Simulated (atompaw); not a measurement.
# Pseudopotential generation for Cm: PAW (atompaw), PBE

Do these settings give a usable potential? It is generated, then checked for scattering, ghosts and hardness.

The numbers are computed with atompaw 4.2.0.5 (PBE, scalar-relativistic, spin-unpolarised reference atom).

## (1) The atom and the settings

Typed settings, in words:

```json
{
  "element": "curium (Cm, Z = 96)",
  "type": "PAW",
  "frozen core": "[Xe] 4f14 5d10",
  "valence charge": "18",
  "reference configuration": "5f7 6s2 6p6 6d1 7s1.5 7p0 (charge +0.5)",
  "partial waves": "6s (bound): rc 1.90 bohr; 7s (bound): rc 3.00 bohr; 6p (bound): rc 2.55 bohr; 7p (bound, empty): rc 3.00 bohr; 6d (bound): rc 3.00 bohr; 6d channel at 0.4 Ry: rc 3.00 bohr; 5f (bound): rc 1.65 bohr; 5f channel at 0.25 Ry: rc 1.65 bohr",
  "local potential": "bessel scheme, radius 2.70 bohr",
  "core correction": "smooth core density matched at 2.02 bohr",
  "augmentation charge": "besselshape compensation charge, radius 2.50 bohr; PAW radius 3.00 bohr; waves and projectors: custom rrkj gramschmidtortho"
}
```

## (2) Generating the potential

The input, Cm.input:

```
Cm 96
GGA-PBE scalarrelativistic loggrid 2001 logderivrange -6 5 276
7 7 6 5 0 0
7 0 1.5
7 1 0
6 2 1
5 3 7
0 0 0
c
c
c
c
c
v
v
c
c
c
c
v
v
c
c
c
v
c
v
3
3.00 2.50 2.70 2.02
n
n
y
0.4
n
y
0.25
n
custom rrkj gramschmidtortho besselshape
bessel
1.90
3.00
2.55
3.00
3.00
3.00
1.65
1.65
PWSCFOUT
UPFDX 0.0125d0 UPFXMIN -7.d0 UPFZMESH 96.d0
END
```

Launch:

```bash
$ atompaw < Cm.input > Cm.log
```

Output in the file Cm (summary file):

```text
 Completed calculations for Cm (AE)

 Exchange-correlation type: GGA, Perdew-Burke-Ernzerhof

 Radial integration grid is logarithmic 
 r0 =   7.2470609E-05 h =   6.9571785E-03   n =      2001 rmax =   8.0000000E+01

 Scalar relativistic calculation

 AEatom converged in  35 iterations
   nz     =  96.00
   delta  =       3.586920738824E-14

 All Electron Orbital energies:         
  n  l      occupancy      energy
  1  0      2.0000000E+00 -9.4805163E+03
  2  0      2.0000000E+00 -1.8024176E+03
  3  0      2.0000000E+00 -4.6166306E+02
  4  0      2.0000000E+00 -1.2093498E+02
  5  0      2.0000000E+00 -2.7737022E+01
  6  0      2.0000000E+00 -4.3450385E+00
  7  0      1.5000000E+00 -5.2303112E-01
  2  1      6.0000000E+00 -1.4719982E+03
  3  1      6.0000000E+00 -3.7095954E+02
  4  1      6.0000000E+00 -9.1388342E+01
  5  1      6.0000000E+00 -1.8415102E+01
  6  1      6.0000000E+00 -2.1326498E+00
  7  1      0.0000000E+00 -2.3464936E-01
  3  2      1.0000000E+01 -2.9789003E+02
  4  2      1.0000000E+01 -6.3597605E+01
  5  2      1.0000000E+01 -9.1212568E+00
  6  2      1.0000000E+00 -3.5219498E-01
  4  3      1.4000000E+01 -3.4792056E+01
  5  3      7.0000000E+00 -7.2444800E-01

 Total energy
   Total                    :   -62451.11358934894815

 ---
 Completed calculations for Cm (SC)

 Exchange-correlation type: GGA, Perdew-Burke-Ernzerhof

 Radial integration grid is logarithmic 
 r0 =   7.2470609E-05 h =   6.9571785E-03   n =      2001 rmax =   8.0000000E+01

 Scalar relativistic calculation

 SCatom converged in   4 iterations
   nz     =  96.00
   delta  =       1.208996896220E-14

 Valence Electron Orbital energies:         
  n  l      occupancy      energy
   6  0      2.0000000E+00 -4.3450385E+00
   7  0      1.5000000E+00 -5.2303112E-01
   6  1      6.0000000E+00 -2.1326498E+00
   7  1      0.0000000E+00 -2.3464936E-01
   6  2      1.0000000E+00 -3.5219498E-01
   5  3      7.0000000E+00 -7.2444801E-01

 Total energy
   Total                    :   -62451.11358936737088
   Valence                  :    -1180.90897684510924

 PAW parameters: 
       lmax =            3
         rc =    3.0197452301138257     
        irc =         1530
   rc_shape =    2.5025837247323568     
    rc_vloc =    2.7016286236033760     
    rc_core =    2.0311489372894802     
   Vloc: truncated form - Vps(r)=A.sin(qr)/r for r<rc
   Projector type: RRKJ pseudization + Gram-Schmidt ortho.
   Bessel compensation charge shape zeroed at   2.5026E+00

 Number of basis functions     8
 No.   n  nodes  l      Energy         Cp coeff         Occ
  1    6    5    0   -0.4345039E+01  0.1000000E+01  0.2000000E+01
  2    7    6    0   -0.5230311E+00  0.6955960E+00  0.1500000E+01
  3    6    4    1   -0.2132650E+01  0.1000000E+01  0.6000000E+01
  4    7    5    1   -0.2346494E+00  0.4989490E+00  0.0000000E+00
  5    6    3    2   -0.3521950E+00  0.1000000E+01  0.1000000E+01
  6  999    4    2    0.4000000E+00  0.2591791E-01  0.0000000E+00
  7    5    1    3   -0.7244480E+00  0.1000000E+01  0.7000000E+01
  8  999    2    3    0.2500000E+00  0.8055897E-01  0.0000000E+00

 Eigenvalues of overlap operator (in the basis of projectors):
    1        1.15038857E-02
    2        1.38861005E-01
    3        1.86420284E-01
    4        1.59696084E+00
    5        3.19990901E+00
    6        6.66254046E+00
    7        8.89779121E+00
    8        1.05303155E+01

 Orbital leakage outside PAW augmentation regions
   orb  is_core?  %out_of_sphere
   1 0    T           0.00
   2 0    T           0.00
   3 0    T          -0.00
   4 0    T           0.00
   5 0    T           0.00
   6 0    F           0.20
   7 0    F          68.33
   2 1    T           0.00
   3 1    T           0.00
   4 1    T           0.00
   5 1    T           0.00
   6 1    F           2.47
   7 1    F          92.46
   3 2    T          -0.00
   4 2    T           0.00
   5 2    T           0.00
   6 2    F          40.92
   4 3    T           0.00
   5 3    F           1.43

 Summary of PAW energies
   Total valence energy     :  -1180.90897237258923
   Smooth energy            :    109.72263058186294
   One center               :  -1290.63160295445209
   Smooth kinetic           :     63.47362627597286
   Vloc energy              :     49.88421129676635
   Smooth exch-corr         :    -19.53154020868206
   One-center xc            :  -1000.30585437235061
```

It took 10 s on 1 thread of Intel Xeon 6975P-C, shared host.

All-electron and pseudo partial waves u(r) = r·R(r), from the program's wave files:

```tsv
r (bohr)	7p AE	7p PS	5f AE	5f PS
0.115	-0.0592	0.0153	-0.2655	0.0005
0.231	0.0845	0.0601	-0.4930	0.0071
0.346	0.0196	0.1294	-0.2080	0.0328
0.462	-0.0976	0.2179	0.2364	0.0921
0.577	-0.1278	0.3158	0.6016	0.1916
0.692	-0.0789	0.4146	0.8323	0.3265
0.808	0.0057	0.5062	0.9445	0.4803
0.923	0.0895	0.5807	0.9720	0.6241
1.038	0.1551	0.6327	0.9482	0.7330
1.154	0.1969	0.6579	0.8953	0.7902
1.269	0.2146	0.6542	0.8290	0.7921
1.385	0.2122	0.6221	0.7571	0.7505
1.500	0.1937	0.5654	0.6861	0.6864
1.615	0.1635	0.4888	0.6183	0.6183
1.731	0.1248	0.3972	0.5545	0.5545
1.846	0.0812	0.2989	0.4966	0.4966
1.962	0.0344	0.1985	0.4437	0.4437
2.077	-0.0131	0.1030	0.3966	0.3966
2.192	-0.0603	0.0156	0.3544	0.3544
2.308	-0.1066	-0.0620	0.3164	0.3164
2.423	-0.1506	-0.1275	0.2830	0.2830
2.538	-0.1922	-0.1824	0.2532	0.2532
2.654	-0.2315	-0.2284	0.2266	0.2266
2.769	-0.2676	-0.2670	0.2031	0.2031
2.885	-0.3010	-0.3010	0.1821	0.1821
3.000	-0.3312	-0.3312	0.1635	0.1635
```

## (3) Scattering by logarithmic derivatives

Taken from the files of the generation run. The phase is arctan(r·u′/u) with u = r·R, unwrapped, with energies in Ry. A pole is an energy at which the radial function vanishes at the test radius. The pseudo phase is shifted by a multiple of π to meet the all-electron one at the reference energy. Levels narrower than the energy grid can be missing from the poles. The last column is the largest difference on the grid between −1 and +1 Ry.

| channel | radius (bohr) | reference (Ry) | poles AE | poles PS | energies with phases within 0.05 rad (Ry) | largest difference near zero (rad) |
| --- | --- | --- | --- | --- | --- | --- |
| s | 3.02 | -0.52 | -4.32, 1.78 | -4.32, 1.46 | below 1.8 | 0.026 |
| p | 3.02 | -0.23 | -1.97, 3.59 | -1.97, 3.04 | below 0.8 | 0.056 |
| d | 3.02 | -0.35 | 0.51 | 0.51 | below 2.8 | 0.000 |
| f | 3.02 | -0.72 | -0.67, 3.47 | -0.67, 3.59 | below 4.9 | 0.002 |

Phases (rad) along the scan:

```tsv
E (Ry)	p AE	p PS	d AE	d PS
-6.00	1.422	1.422	1.430	1.430
-5.52	1.414	1.413	1.423	1.423
-5.04	1.404	1.404	1.416	1.416
-4.56	1.392	1.391	1.407	1.407
-4.08	1.376	1.375	1.396	1.396
-3.60	1.354	1.353	1.382	1.382
-3.12	1.315	1.314	1.365	1.365
-2.64	1.209	1.207	1.341	1.341
-2.16	-1.182	-1.182	1.307	1.307
-1.68	-1.704	-1.704	1.250	1.250
-1.20	-1.793	-1.794	1.132	1.132
-0.72	-1.874	-1.874	0.704	0.704
-0.24	-1.994	-1.994	-0.994	-0.994
0.24	-2.257	-2.260	-1.479	-1.479
0.72	-3.051	-3.089	-1.621	-1.621
1.20	-4.057	-4.106	-1.713	-1.713
1.68	-4.407	-4.444	-1.809	-1.808
2.16	-4.548	-4.583	-1.963	-1.959
2.64	-4.624	-4.663	-2.365	-2.339
3.12	-4.675	-4.722	-3.576	-3.491
3.60	-4.713	-4.776	-4.270	-4.232
4.08	-4.746	-4.839	-4.478	-4.456
4.56	-4.778	-4.934	-4.573	-4.556
```

## (4) Cutoff and ghost test in a Bessel basis

A separate test, outside the generator: the pseudo-atom's Hamiltonian at the reference potential is diagonalised in spherical Bessel functions j_l(qr) that vanish at 20 bohr, with q² up to the cutoff.

All-electron valence levels (Ry): 6s -4.3450, 7s -0.5230, 6p -2.1326, 7p -0.2346, 6d -0.3522, 5f -0.7244. The lowest levels of each channel (Ry) by cutoff; the last column sums, over occupied levels, occupation times the distance from the level at 400 Ry. A positive value is a state of the box, at any cutoff.

```tsv
cutoff (Ry)	s #1	s #2	p #1	p #2	d #1	f #1	Σ f·Δε (mRy)
8	-4.2447	-0.5230	-2.1176	-0.2022	-0.3475	0.0161	5479.6
12	-4.3375	-0.5230	-2.1317	-0.2268	-0.3521	0.0158	5202.7
18	-4.3447	-0.5230	-2.1324	-0.2342	-0.3522	0.0135	5168.3
25	-4.3448	-0.5231	-2.1326	-0.2346	-0.3522	-0.3050	2936.9
35	-4.3450	-0.5231	-2.1326	-0.2346	-0.3522	-0.6623	435.2
50	-4.3450	-0.5231	-2.1326	-0.2346	-0.3522	-0.7228	12.1
60	-4.3450	-0.5231	-2.1326	-0.2346	-0.3522	-0.7231	9.7
80	-4.3450	-0.5231	-2.1327	-0.2346	-0.3522	-0.7243	1.4
100	-4.3450	-0.5231	-2.1327	-0.2346	-0.3522	-0.7244	0.9
120	-4.3451	-0.5231	-2.1327	-0.2346	-0.3522	-0.7244	0.2
400	-4.3451	-0.5231	-2.1327	-0.2346	-0.3522	-0.7245	0.0
```

The sum stays within 10 mRy from 60 Ry and within 1 mRy from 100 Ry. The sum leaves out empty levels, which can need more. Ghost test: no level below the all-electron spectrum of its channel (s, p, d, f tested).

## (5) What came out

| quantity | value |
| --- | --- |
| cutoffs for 10 and 1 mRy, occupied levels | 60 Ry and 100 Ry |
| bound ghosts | none found |
| largest phase difference near zero energy, channels read | 0.056 rad |
| lowest eigenvalue of the overlap (Bessel basis) | 0.087 (p) |
| share of valence orbitals outside the PAW sphere | 6s 0 %, 7s 68 %, 6p 2 %, 7p 92 %, 6d 41 %, 5f 1 % |
| UPF file | written |

**Reading.** It counts as of middling hardness, with 60 Ry needed at the looser tolerance. The slowest level is 5f: taken alone it needs 70 Ry to come within 1 mRy, against 18 Ry for 6s. The p channel scatters worst near zero energy, by up to 0.06 rad.
